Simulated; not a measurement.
# RaF2 (fluorite): the equilibrium volume

Aim: the volume at which the pressure of RaF2 (fluorite) vanishes.

Program: an electronic-structure code. Level of theory: DFT PBE, scalar-relativistic, plane waves, PAW. These are calculated values, not measurements.

## Step 1: The starting structure

The structure is cubic, space group Fm-3m (No. 225). Conventional cell: a = 6.533 Å, b = 6.533 Å, c = 6.533 Å, α = 90.00°, β = 90.00°, γ = 90.00°. Around Ra (site symmetry m-3m) lie 8 F at 2.83 Å. F (site symmetry -43m) has 4 Ra at 2.83 Å as nearest neighbours.

Coordinates:

```
CELL_PARAMETERS angstrom
0.00000 3.26674 3.26674
3.26674 0.00000 3.26674
3.26674 3.26674 0.00000
ATOMIC_POSITIONS crystal
Ra 0.00000 0.00000 0.00000
F 0.25000 0.25000 0.25000
F 0.75000 0.75000 0.75000
```

## Step 2: The first run

Input file input.yaml:

```yaml
crystal:
  lattice:
    - [0.0, 3.266738605, 3.266738605]
    - [3.266738605, 0.0, 3.266738605]
    - [3.266738605, 3.266738605, 0.0]
  atoms:
    - { symbol: Ra, position: [0.0, 0.0, 0.0] }
    - { symbol: F, position: [0.25, 0.25, 0.25] }
    - { symbol: F, position: [0.75, 0.75, 0.75] }
basis:
  ecutwfc: 600
  ecutrho_ratio: 5
kpoints:
  mp_grid: { grid: [10, 10, 10] }
hamiltonian:
  xc: pbe
scf:
  occupations: { method: gaussian, width: 0.05 }
output:
  forces: true
  stress: true
  eigenvalues: true
```

Command:

```sh
$ dft run input.yaml --threads 2 --pin off --max-ram 2662MiB --backend cpu --events-out ev --progress --plain --runs-dir out
```

Output, shortened:

```text
Warning: RAYON_NUM_THREADS=2 ignored (pool sized by the plan → 2); use --threads N
[...]
Pseudopotentials: kind: paw
Pseudopotential: Ra, paw, valence charge 20, recommended cutoff 540 eV (normal), Ra.paw
Pseudopotential: F, paw, valence charge 7, recommended cutoff 420 eV (normal), F.paw
Functional definition: PBE
[...]
Crystal: 3 atoms, lattice volume = 69.723 Å³
Basis set: ecut = 600 eV, 2277 PW (Γ), exchange–correlation on 90×90×90 points (8 copies of the dense FFT grid, shifted against one another)
Bands: 21, of which v1, the nominal top of the filled ones, is band 17 counted from 1 (16 counted from 0)
Symmetry: 48 space group operations
Space group: Fm-3m (ITA 225), of the structure as read, at distance tolerance 4.1e-5 Å
k-points: 47 of 1000
[...]
SCF iter   1: F=—  HF=-16988.664907 eV  |F-HF|=—  |Δ(HF+E_count)|=         —  Δρ=2.17e-1  dr2=3.15e1  ethr=3.10e-3  ⟨swp⟩=10.8  Hψ=6931  notcnv=0
[...]
SCF iter   9: F=-16980.710373 eV  HF=-16980.710373 eV  |F-HF|=2.04e-8  |Δ(HF+E_count)|=   9.88e-8  Δρ=5.56e-6  dr2=2.48e-8  ethr=2.94e-10  ⟨swp⟩=8.9  Hψ=5826  notcnv=0
[...]
SCF converged after 9 iterations
Free energy (F): -16980.710373 eV
[...]
E sigma→0 (E₀):  -16980.710373 eV
Fermi energy:    6.868333 eV
[...]
--- Forces (eV/Å), atoms counted from 1 ---
  atom   1  Ra    -0.00000000    -0.00000000     0.00000000
  atom   2  F     -0.00000000     0.00000000     0.00000000
  atom   3  F      0.00000000    -0.00000000    -0.00000000
[...]
--- Stress (GPa, compression-positive) ---
       -1.865670      -0.000000       0.000000
        0.000000      -1.865670      -0.000000
        0.000000      -0.000000      -1.865670
  P = ⅓ Tr σ = -1.8657 GPa (-18.657 kbar)
--- Band table (eV; the first three rows and the last of 47) ---
  k-point 0: bands = ["-55.0106", "-55.0106", "-55.0058", "-55.0058", "-55.0058", "-21.0844", "-14.9651", "-14.8853", "-2.6512", "-2.6512", "-2.6512", "2.7641", "2.7641", "2.7641", "3.8713", "3.8713", "3.8713", "9.7657", "13.4937", "13.4937", "15.3098"]
[...]
```

Wall time 5.3 s (2 threads of an Arm CPU, shared host); peak memory 0.52 GiB.

Read off: volume 23.241 Å³/atom, pressure -1.87 GPa, gap on the mesh 5.80 eV.

## Step 3: Next volume: 22.952 Å³/atom

Changes to input.yaml since step 2:

```diff
@@ -2,5 +2,5 @@
   lattice:
-    - [0.0, 3.266738605, 3.266738605]
-    - [3.266738605, 0.0, 3.266738605]
-    - [3.266738605, 3.266738605, 0.0]
+    - [0.0, 3.2531383835, 3.2531383835]
+    - [3.2531383835, 0.0, 3.2531383835]
+    - [3.2531383835, 3.2531383835, 0.0]
   atoms:
```

Command:

```sh
$ dft run input.yaml --threads 2 --pin off --max-ram 2662MiB --backend cpu --events-out ev --progress --plain --runs-dir out
```

Output, shortened:

```text
Warning: RAYON_NUM_THREADS=2 ignored (pool sized by the plan → 2); use --threads N
[...]
Pseudopotentials: kind: paw
Pseudopotential: Ra, paw, valence charge 20, recommended cutoff 540 eV (normal), Ra.paw
Pseudopotential: F, paw, valence charge 7, recommended cutoff 420 eV (normal), F.paw
Functional definition: PBE
[...]
Crystal: 3 atoms, lattice volume = 68.855 Å³
Basis set: ecut = 600 eV, 2277 PW (Γ), exchange–correlation on 90×90×90 points (8 copies of the dense FFT grid, shifted against one another)
Bands: 21, of which v1, the nominal top of the filled ones, is band 17 counted from 1 (16 counted from 0)
Symmetry: 48 space group operations
Space group: Fm-3m (ITA 225), of the structure as read, at distance tolerance 4.1e-5 Å
k-points: 47 of 1000
[...]
SCF iter   1: F=—  HF=-16988.630066 eV  |F-HF|=—  |Δ(HF+E_count)|=         —  Δρ=2.17e-1  dr2=3.11e1  ethr=3.10e-3  ⟨swp⟩=10.7  Hψ=6939  notcnv=0
[...]
SCF iter   9: F=-16980.719089 eV  HF=-16980.719089 eV  |F-HF|=1.71e-8  |Δ(HF+E_count)|=   1.07e-7  Δρ=5.11e-6  dr2=2.07e-8  ethr=2.94e-10  ⟨swp⟩=9.2  Hψ=5905  notcnv=0
[...]
SCF converged after 9 iterations
Free energy (F): -16980.719089 eV
[...]
E sigma→0 (E₀):  -16980.719089 eV
Fermi energy:    7.015770 eV
[...]
--- Forces (eV/Å), atoms counted from 1 ---
  atom   1  Ra    -0.00000000     0.00000000     0.00000000
  atom   2  F      0.00000000    -0.00000000     0.00000000
  atom   3  F      0.00000000     0.00000000     0.00000000
[...]
--- Stress (GPa, compression-positive) ---
       -1.348958       0.000000       0.000000
        0.000000      -1.348958      -0.000000
        0.000000       0.000000      -1.348958
  P = ⅓ Tr σ = -1.3490 GPa (-13.490 kbar)
--- Band table (eV; the first three rows and the last of 47) ---
  k-point 0: bands = ["-54.8224", "-54.8224", "-54.8176", "-54.8176", "-54.8176", "-20.9107", "-14.8585", "-14.7813", "-2.4767", "-2.4767", "-2.4767", "2.8541", "2.8541", "2.8541", "3.9875", "3.9875", "3.9875", "9.9364", "13.6679", "13.6679", "15.5295"]
[...]
```

Run time: 5.3 s. Hardware: 2 threads of an Arm CPU, shared host; peak memory 0.53 GiB.

Read off: volume 22.952 Å³/atom, pressure -1.35 GPa, mesh gap 5.84 eV.

## Step 4: Next volume: 22.280 Å³/atom

Changes to input.yaml since step 3:

```diff
@@ -2,5 +2,5 @@
   lattice:
-    - [0.0, 3.2531383835, 3.2531383835]
-    - [3.2531383835, 0.0, 3.2531383835]
-    - [3.2531383835, 3.2531383835, 0.0]
+    - [0.0, 3.2210957284, 3.2210957284]
+    - [3.2210957284, 0.0, 3.2210957284]
+    - [3.2210957284, 3.2210957284, 0.0]
   atoms:
```

Command:

```sh
$ dft run input.yaml --threads 2 --pin off --max-ram 2662MiB --backend cpu --events-out ev --progress --plain --runs-dir out
```

Output, shortened:

```text
Warning: RAYON_NUM_THREADS=2 ignored (pool sized by the plan → 2); use --threads N
[...]
Pseudopotentials: kind: paw
Pseudopotential: Ra, paw, valence charge 20, recommended cutoff 540 eV (normal), Ra.paw
Pseudopotential: F, paw, valence charge 7, recommended cutoff 420 eV (normal), F.paw
Functional definition: PBE
[...]
Crystal: 3 atoms, lattice volume = 66.841 Å³
Basis set: ecut = 600 eV, 2229 PW (Γ), exchange–correlation on 90×90×90 points (8 copies of the dense FFT grid, shifted against one another)
Bands: 21, of which v1, the nominal top of the filled ones, is band 17 counted from 1 (16 counted from 0)
Symmetry: 48 space group operations
Space group: Fm-3m (ITA 225), of the structure as read, at distance tolerance 4.1e-5 Å
k-points: 47 of 1000
[...]
SCF iter   1: F=—  HF=-16988.533600 eV  |F-HF|=—  |Δ(HF+E_count)|=         —  Δρ=2.17e-1  dr2=3.02e1  ethr=3.10e-3  ⟨swp⟩=10.4  Hψ=6821  notcnv=0
[...]
SCF iter   9: F=-16980.727738 eV  HF=-16980.727738 eV  |F-HF|=1.14e-8  |Δ(HF+E_count)|=   1.24e-7  Δρ=4.22e-6  dr2=1.38e-8  ethr=2.94e-10  ⟨swp⟩=9.0  Hψ=5944  notcnv=0
[...]
SCF converged after 9 iterations
Free energy (F): -16980.727738 eV
[...]
E sigma→0 (E₀):  -16980.727738 eV
Fermi energy:    7.375517 eV
[...]
--- Forces (eV/Å), atoms counted from 1 ---
  atom   1  Ra    -0.00000000     0.00000000    -0.00000000
  atom   2  F      0.00000000     0.00000000     0.00000000
  atom   3  F     -0.00000000     0.00000000    -0.00000000
[...]
--- Stress (GPa, compression-positive) ---
        0.012448       0.000000      -0.000000
        0.000000       0.012448      -0.000000
        0.000000      -0.000000       0.012448
  P = ⅓ Tr σ = 0.0124 GPa (0.124 kbar)
--- Band table (eV; the first three rows and the last of 47) ---
  k-point 0: bands = ["-54.3683", "-54.3683", "-54.3637", "-54.3637", "-54.3637", "-20.4944", "-14.5976", "-14.5289", "-2.0570", "-2.0570", "-2.0570", "3.0725", "3.0725", "3.0725", "4.2709", "4.2709", "4.2709", "10.3503", "14.0880", "14.0880", "16.0617"]
[...]
```

Run time: 5 s. Hardware: 2 threads of an Arm CPU, shared host; peak memory 0.52 GiB.

This gives: volume 22.280 Å³/atom, pressure 0.01 GPa, gap on the mesh 5.95 eV.

## Step 5: Pressure against volume so far

```
step  level      mesh  relaxed  volume (Å³/atom)  pressure (GPa)
   2    PBE  10×10×10  nothing            23.241           -1.87
   3    PBE  10×10×10  nothing            22.952           -1.35
   4    PBE  10×10×10  nothing            22.280            0.01
```

How the cell compares, before and after:

| cell as typed | before | after | change |
| --- | --- | --- | --- |
| a (Å) | 4.620 | 4.555 | -1.4 % |
| b (Å) | 4.620 | 4.555 | -1.4 % |
| c (Å) | 4.620 | 4.555 | -1.4 % |
| volume (Å³/atom) | 23.241 | 22.280 | -4.1 % |
| shortest distance (Å) | 2.829 | 2.790 | -1.4 % |
| space group | Fm-3m | Fm-3m | same |

## Step 6: What came out

| quantity | value |
| --- | --- |
| volume | 22.280 Å³/atom |
| pressure | 0.01 GPa |
| conventional cell | a = 6.442 Å, b = 6.442 Å, c = 6.442 Å, α = 90.00°, β = 90.00°, γ = 90.00° |
| gap on the mesh | 5.95 eV |

In words: Over the 3 runs shown the cell moved from 23.24 to 22.28 Å³/atom, a change of -4.1 %, where the pressure is zero within 0.01 GPa. For elements this heavy, spin–orbit coupling would shift levels and gaps; it isn't included here.
